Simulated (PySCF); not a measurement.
# C₅H₉OP: a tour of settings, part 2 of 2

PySCF 2.14.0. Atoms count from 0. Earlier steps stand in the parts before.

### 5 J couplings: revPBE/IGLO-II

Job settings and geometry (Å):

```
{"job": {"kind": "j", "xc": "revPBE", "basis": "IGLO-II", "grid": 3, "scf": {"level_shift": 0.3}}, "charge": 0, "multiplicity": 1}
C     -1.320196     0.404882    -2.894200
C     -0.806521     0.388935    -1.665875
C     -0.938069     1.567512    -0.751150
P      0.057104    -1.148085    -1.178364
C      0.551556    -0.790503     0.391356
O      1.243114    -1.727962     1.086150
C      1.628435    -1.371574     2.390174
H     -1.850959     1.258492    -3.285364
H     -1.225385    -0.443640    -3.550473
H     -1.488050     2.362526    -1.250529
H      0.042592     1.951236    -0.470768
H     -1.476784     1.295641     0.156272
H      0.365071     0.141906     0.912937
H      2.166012    -2.225259     2.798580
H      2.287864    -0.496592     2.384983
H      0.756618    -1.158573     3.018675
```

Method: revPBE/IGLO-II indirect spin-spin coupling, non-relativistic, gas phase.

Log:

```text
final grid: 192128 points
cycle   1  E = -612.2737928259  dE =  6.174e-01  |g| = 6.539e-01  |ddm| = 3.155e+00
cycle   2  E = -612.2756690894  dE = -1.876e-03  |g| = 7.442e-01  |ddm| = 9.342e-01
cycle   3  E = -612.3586229150  dE = -8.295e-02  |g| = 1.891e-01  |ddm| = 2.971e-01
cycle   4  E = -612.3665924665  dE = -7.970e-03  |g| = 6.106e-02  |ddm| = 1.653e-01
cycle   5  E = -612.3672949843  dE = -7.025e-04  |g| = 9.136e-03  |ddm| = 5.262e-02
cycle   6  E = -612.3673210305  dE = -2.605e-05  |g| = 5.314e-03  |ddm| = 1.452e-02
cycle   7  E = -612.3673273294  dE = -6.299e-06  |g| = 2.193e-03  |ddm| = 5.510e-03
cycle   8  E = -612.3673284957  dE = -1.166e-06  |g| = 6.510e-04  |ddm| = 2.403e-03
cycle   9  E = -612.3673286674  dE = -1.717e-07  |g| = 2.366e-04  |ddm| = 1.295e-03
cycle  10  E = -612.3673287059  dE = -3.853e-08  |g| = 1.055e-04  |ddm| = 6.251e-04
cycle  11  E = -612.3673287167  dE = -1.073e-08  |g| = 6.198e-05  |ddm| = 3.263e-04
cycle  12  E = -612.3673287201  dE = -3.433e-09  |g| = 2.913e-05  |ddm| = 1.808e-04
cycle  13  E = -612.3673287211  dE = -1.016e-09  |g| = 1.535e-05  |ddm| = 1.028e-04
cycle  14  E = -612.3673287214  dE = -3.031e-10  |g| = 1.108e-05  |ddm| = 5.776e-05
level shift removed, Fock matrix diagonalised once more
converged SCF energy = -612.3673287214

Indirect spin-spin couplings (Hz)
  i      j    bonds     total        FC       PSO       DSO        SD
  0 C    1 C    1     68.407    76.709    -8.504     0.202         -
  0 C    2 C    2      2.403     2.726    -0.285    -0.038         -
  0 C    3 P    2     52.910    56.057     0.626    -0.022    -3.752
  0 C    4 C    3      8.504     8.271     0.306    -0.073         -
  0 C    5 O    4     -1.593    -1.257    -0.371     0.035         -
  0 C    6 C    5      0.266     0.271     0.047    -0.052         -
  0 C    7 H    1    143.413   142.539     0.180     0.694         -
  0 C    8 H    1    141.642   140.748     0.185     0.710         -
  0 C    9 H    3      7.528     7.838    -0.372     0.061         -
  0 C   10 H    3      4.843     5.007     0.203    -0.367         -
  0 C   11 H    3      4.868     5.032     0.203    -0.367         -
  0 C   12 H    4     -0.991    -0.910     0.170    -0.250         -
  0 C   14 H    6      0.213     0.233     0.141    -0.161         -
  0 C   15 H    6      0.213     0.233     0.141    -0.161         -
  1 C    2 C    1     32.680    33.866    -1.420     0.234         -
  1 C    3 P    1    -78.897   -71.593   -12.131     0.253     4.575
  1 C    4 C    2      0.778     0.899    -0.169     0.048         -
  1 C    5 O    3     -5.785    -5.844     0.028     0.032         -
  1 C    6 C    4      0.205     0.208     0.038    -0.042         -
  1 C    7 H    2     -0.528     1.183    -1.314    -0.397         -
  1 C    8 H    2     -0.362     1.352    -1.359    -0.355         -
  1 C    9 H    2     -3.875    -3.595    -0.216    -0.063         -
  1 C   10 H    2     -6.678    -6.657    -0.018    -0.002         -
  1 C   11 H    2     -6.658    -6.637    -0.018    -0.003         -
  1 C   12 H    3      5.504     5.576    -0.309     0.237         -
  1 C   14 H    5     -0.396    -0.357     0.051    -0.089         -
  1 C   15 H    5     -0.396    -0.358     0.051    -0.090         -
  2 C    3 P    2     -6.889    -5.023    -1.688    -0.027    -0.150
  2 C    4 C    3      5.055     5.119    -0.130     0.066         -
  2 C    5 O    4      0.405     0.370     0.013     0.021         -
  2 C    7 H    3      8.115     8.237    -0.117    -0.005         -
  2 C    8 H    3     12.118    12.229     0.380    -0.492         -
  2 C    9 H    1    114.545   112.958     0.853     0.734         -
  2 C   10 H    1    114.299   112.615     0.921     0.763         -
  2 C   11 H    1    114.257   112.573     0.921     0.763         -
  2 C   12 H    4      0.379     0.240    -0.326     0.464         -
  3 P    4 C    1    -60.555   -29.606   -44.826     0.249    13.628
  3 P    5 O    2    -69.017   -65.499     7.218     0.005   -10.741
  3 P    6 C    3      6.520     6.373     0.258    -0.132     0.021
  3 P    7 H    3     37.584    38.349    -0.019    -0.628    -0.118
  3 P    8 H    3     19.848    20.407    -0.896     0.184     0.153
  3 P    9 H    3      2.244     2.385     0.119    -0.579     0.318
  3 P   10 H    3     -0.226     0.856    -0.595    -0.087    -0.400
  3 P   11 H    3     -0.222     0.859    -0.594    -0.087    -0.399
  3 P   12 H    2    -12.828    -3.887    -7.820    -0.463    -0.658
  3 P   13 H    4     -0.644    -0.018     0.164    -0.461    -0.330
  3 P   14 H    4     -0.260     0.052     0.311    -0.368    -0.255
  3 P   15 H    4     -0.257     0.055     0.311    -0.368    -0.255
  4 C    5 O    1     41.049    35.147     6.038    -0.137         -
  4 C    6 C    2     -3.056    -2.687    -0.326    -0.043         -
  4 C    7 H    4      3.169     3.260     0.181    -0.272         -
  4 C    8 H    4      0.667     0.675     0.293    -0.301         -
  4 C    9 H    4      2.572     2.631     0.150    -0.210         -
  4 C   10 H    4      0.547     0.571    -0.371     0.348         -
  4 C   11 H    4      0.550     0.574    -0.371     0.348         -
  4 C   12 H    1    151.400   151.033    -0.884     1.251         -
  4 C   13 H    3     12.856    12.973     0.474    -0.591         -
  4 C   14 H    3      2.395     2.493    -0.098    -0.000         -
  4 C   15 H    3      2.382     2.481    -0.098    -0.001         -
  5 O    6 C    1     30.619    31.375    -0.647    -0.109         -
  5 O    7 H    5     -1.477    -1.457    -0.152     0.132         -
  5 O    8 H    5     -0.278    -0.254    -0.132     0.108         -
  5 O   12 H    2     -0.781    -1.224     0.283     0.160         -
  5 O   13 H    2    -12.859   -12.338    -0.592     0.072         -
  5 O   14 H    2     -1.843    -1.296    -0.691     0.145         -
  5 O   15 H    2     -1.843    -1.296    -0.692     0.145         -
  6 C    7 H    6      0.296     0.319     0.160    -0.183         -
  6 C   12 H    3      8.730     8.730    -0.146     0.146         -
  6 C   13 H    1    130.342   129.607    -0.008     0.743         -
  6 C   14 H    1    125.175   124.378     0.013     0.784         -
  6 C   15 H    1    125.150   124.353     0.013     0.784         -
  7 H    8 H    2     -1.970    -2.096     3.394    -3.269         -
  7 H    9 H    4     -0.275    -0.371    -1.598     1.693         -
  7 H   10 H    4     -2.082    -1.922     0.947    -1.107         -
  7 H   11 H    4     -2.084    -1.925     0.946    -1.106         -
  7 H   12 H    5      0.454     0.585     0.726    -0.857         -
  7 H   14 H    7     -0.373    -0.290     0.483    -0.566         -
  7 H   15 H    7     -0.373    -0.290     0.483    -0.566         -
  8 H   10 H    4     -1.842    -1.651     1.497    -1.688         -
  8 H   11 H    4     -1.833    -1.642     1.496    -1.687         -
  8 H   12 H    5      0.321     0.540     0.951    -1.170         -
  8 H   14 H    7     -0.356    -0.240     0.519    -0.636         -
  8 H   15 H    7     -0.357    -0.240     0.520    -0.636         -
  9 H   10 H    2    -12.851   -12.884     2.402    -2.370         -
  9 H   11 H    2    -12.902   -12.935     2.397    -2.364         -
 10 H   11 H    2    -14.828   -14.923     2.372    -2.277         -
 10 H   12 H    5      0.414     0.066    -2.303     2.651         -
 11 H   12 H    5      0.415     0.067    -2.300     2.648         -
 12 H   13 H    4     -0.446    -0.310     1.763    -1.899         -
 12 H   14 H    4      0.238     0.139    -1.060     1.159         -
 12 H   15 H    4      0.233     0.135    -1.056     1.154         -
 13 H   14 H    2    -11.494   -11.342     2.424    -2.576         -
 13 H   15 H    2    -11.522   -11.370     2.421    -2.573         -
 14 H   15 H    2     -9.017    -8.912     2.331    -2.436         -
```

It took 46 s on 1 thread of Intel Xeon Platinum 8488C, shared host; peak memory 0.77 GiB.

Beyond four bonds or across contacts, the largest of 1 Hz or more: O5–H7 -1.5 Hz.

Couplings of 1 Hz or more over one to four bonds, nine at most for each number, with means over like pairs (isotopes 13C, 1H, 17O, 31P):

| pair | bonds | J (Hz) | Fermi contact (Hz) | dihedral (°) |
| --- | --- | --- | --- | --- |
| C4–H12 | 1 | 151.4 | 151.0 | – |
| C0–H7 | 1 | 143.4 | 142.5 | – |
| C0–H8 | 1 | 141.6 | 140.7 | – |
| C6–H13 | 1 | 126.9 | 126.1 | – |
| C2–H9 | 1 | 114.4 | 112.7 | – |
| C1–P3 | 1 | -78.9 | -71.6 | – |
| C0–C1 | 1 | 68.4 | 76.7 | – |
| P3–C4 | 1 | -60.6 | -29.6 | – |
| C4–O5 | 1 | 41.0 | 35.1 | – |
| P3–O5 | 2 | -69.0 | -65.5 | – |
| C0–P3 | 2 | 52.9 | 56.1 | – |
| H9–H10 | 2 | -13.5 | -13.6 | – |
| P3–H12 | 2 | -12.8 | -3.9 | – |
| H13–H14 | 2 | -10.7 | -10.5 | – |
| C2–P3 | 2 | -6.9 | -5.0 | – |
| C1–H9 | 2 | -5.7 | -5.6 | – |
| O5–H13 | 2 | -5.5 | -5.0 | – |
| C4–C6 | 2 | -3.1 | -2.7 | – |
| P3–H7 | 3 | 37.6 | 38.3 | 180 |
| P3–H8 | 3 | 19.8 | 20.4 | 0 |
| C2–H8 | 3 | 12.1 | 12.2 | -180 |
| C6–H12 | 3 | 8.7 | 8.7 | 0 |
| C0–C4 | 3 | 8.5 | 8.3 | 180 |
| C2–H7 | 3 | 8.1 | 8.2 | 0 |
| P3–C6 | 3 | 6.5 | 6.4 | 180 |
| C4–H13 | 3 | 5.9 | 6.0 | – |
| C1–O5 | 3 | -5.8 | -5.8 | -180 |
| C4–H7 | 4 | 3.2 | 3.3 | – |
| C0–O5 | 4 | -1.6 | -1.3 | – |
| H7–H9 | 4 | -1.5 | -1.4 | – |
| H8–H10 | 4 | -1.2 | -1.1 | – |
| C4–H9 | 4 | 1.2 | 1.3 | – |

Means hide unlike values in this fixed geometry: O5–H13 from -12.9 to -1.8 Hz; C4–H13 from 2.4 to 12.9 Hz. They hold only if the pairs exchange fast.

The spin-dipole term was solved for some atoms only; pairs without it lack that part.

The response was solved for the nuclei of C, H, P alone, so couplings that need other nuclei can be missing.

Quadrupole couplings from the field gradients of the same density:

| atom | isotope | eQq/h (MHz) | η |
| --- | --- | --- | --- |
| O5 | 17O | -10.7 | 0.58 |

Shifts (PBE0/pcSseg-1, unscaled) and these couplings together give the proton spectrum at 600 MHz below.

1H NMR δ 9.09 (d, J = 12.8 Hz, 1H), 6.05 (d of quint, J = 37.6, 1.6 Hz, 1H), 5.82 (ddq, J = 19.8, 2.0, 1.2 Hz, 1H), 3.80 (s, 3H), 2.16 (t, J = 1.4 Hz, 3H).

### 6 Shielding tensors: BHandHLYP/SBKJC-VDZ

Job settings and geometry (Å):

```
{"job": {"kind": "nmr", "xc": "BHandHLYP", "basis": "SBKJC-VDZ", "pop": false, "scf": {"max_cycle": 93}}, "charge": 0, "multiplicity": 1}
C     -1.188176     0.364394    -2.604780
C     -0.725869     0.350042    -1.499288
C     -0.844262     1.410761    -0.676035
P      0.051394    -1.033277    -1.060528
C      0.496400    -0.711453     0.352220
O      1.118803    -1.555166     0.977535
C      1.465592    -1.234417     2.151157
H     -1.665863     1.132643    -2.956828
H     -1.102846    -0.399276    -3.195426
H     -1.339245     2.126273    -1.125476
H      0.038333     1.756112    -0.423691
H     -1.329106     1.166077     0.140645
H      0.328564     0.127715     0.821643
H      1.949411    -2.002733     2.518722
H      2.059078    -0.446933     2.146485
H      0.680956    -1.042716     2.716808
```

Level: GIAO BHandHLYP/SBKJC-VDZ NMR shielding, non-relativistic, gas phase.

Log:

```text
final grid: 127528 points
cycle   1  E = -54.7376487192  dE = -1.947e+00  |g| = 1.601e+00  |ddm| = 6.972e+00
cycle   2  E = -54.6617319962  dE =  7.592e-02  |g| = 1.695e+00  |ddm| = 4.255e+00
cycle   3  E = -55.3779090894  dE = -7.162e-01  |g| = 2.017e-01  |ddm| = 3.010e+00
cycle   4  E = -55.3869362257  dE = -9.027e-03  |g| = 1.148e-01  |ddm| = 9.733e-01
cycle   5  E = -55.3912164708  dE = -4.280e-03  |g| = 1.398e-02  |ddm| = 3.852e-01
cycle   6  E = -55.3912682958  dE = -5.183e-05  |g| = 4.021e-03  |ddm| = 3.735e-02
cycle   7  E = -55.3912751793  dE = -6.884e-06  |g| = 1.009e-03  |ddm| = 1.728e-02
cycle   8  E = -55.3912754639  dE = -2.846e-07  |g| = 3.020e-04  |ddm| = 3.932e-03
cycle   9  E = -55.3912754925  dE = -2.854e-08  |g| = 7.467e-05  |ddm| = 1.475e-03
cycle  10  E = -55.3912754943  dE = -1.779e-09  |g| = 1.953e-05  |ddm| = 3.240e-04
cycle  11  E = -55.3912754944  dE = -1.439e-10  |g| = 5.362e-06  |ddm| = 1.207e-04
converged SCF energy = -55.3912754944

GIAO shielding tensors (ppm)
atom      isotropic    diamagn.    paramagn.     s11        s22        s33       span
  0 C          nan         nan         nan        nan        nan        nan        nan
  1 C          nan         nan         nan        nan        nan        nan        nan
  2 C          nan         nan         nan        nan        nan        nan        nan
  3 P          nan         nan         nan        nan        nan        nan        nan
  4 C          nan         nan         nan        nan        nan        nan        nan
  5 O          nan         nan         nan        nan        nan        nan        nan
  6 C          nan         nan         nan        nan        nan        nan        nan
  7 H       25.723      34.752      -9.029     20.326     26.969     29.872      9.546
  8 H       27.520      40.734     -13.214     22.545     25.660     34.356     11.811
  9 H       33.516      30.291       3.225     29.332     32.231     38.986      9.655
 10 H       35.375      32.341       3.035     29.334     36.203     40.589     11.255
 11 H       35.393      32.480       2.914     29.383     36.207     40.590     11.207
 12 H       27.242      35.129      -7.886     14.407     33.589     33.731     19.325
 13 H       33.958      33.179       0.779     28.507     32.581     40.784     12.277
 14 H       34.008      32.271       1.737     28.482     33.431     40.111     11.630
 15 H       34.007      32.266       1.741     28.499     33.427     40.096     11.597
```

Run time: 6.5 s. Hardware: 1 thread of Intel Xeon Platinum 8488C, shared host.

The run ended normally, but its values are not to be used for the molecule: the shieldings of some atoms came out as not-a-number; all coordinates were scaled by 0.9; the basis SBKJC-VDZ leaves the core to a potential or lacks core functions, which properties at the nuclei need.

### 7 Summary of results

This closing draws on all 2 parts.

| quantity | value |
| --- | --- |
| 13C shifts against TMS (PBE0/pcSseg-1) | 214.0, 156.6, 134.8, 61.7, 25.3 ppm |
| 1H shifts against TMS (PBE0/pcSseg-1, means over atoms taken as alike) | 9.09, 6.05, 5.82, 3.80, 2.16 ppm |
| 31P shifts against H3PO4 (PBE0/pcSseg-1) | 172.0 ppm |
| 17O shifts against H2O (PBE0/pcSseg-1) | 142.3 ppm |
| potential on the surface of density 0.002 e/bohr³, 1st and 99th percentile | -1.19 V and 1.16 V |
| lowest singlet (PBE0/def2-SVPD) | 4.53 eV (274 nm), f = 0.421 |
| lowest triplet | 2.35 eV |
| largest coupling of the table (revPBE/IGLO-II) | 1J(C,H) C4–H12, 151.4 Hz |
| property runs in this session | 5, of which 0 failed and 2 gave unsound results |

What this shows: Single values in the summary come from the first sound run of each kind (PBE0/pcSseg-1; PBE0/def2-SVPD; revPBE/IGLO-II), which need not be the best level. At PBE0/pcSseg-1: The widest tensor belongs to P3: span 570 ppm, with a paramagnetic part of -822 ppm. By nearest atom (PBE0/pcSseg-1), the HOMO sits on P3 32 %; C4 21 % and the LUMO on P3 29 %; C4 29 %. The lowest singlet, at 4.53 eV, is HOMO→LUMO 0.96 and is bright. The lowest triplet lies 2.17 eV below the lowest singlet (triplets in Tamm-Dancoff, singlets in full TDDFT). In the run at revPBE/IGLO-II, the largest coupling of the table is C4–H12, 151.4 Hz, of which the Fermi-contact term gives 151.0 Hz. Couplings across rotatable bonds belong to this one conformer; where others are populated, the observed values are averages.
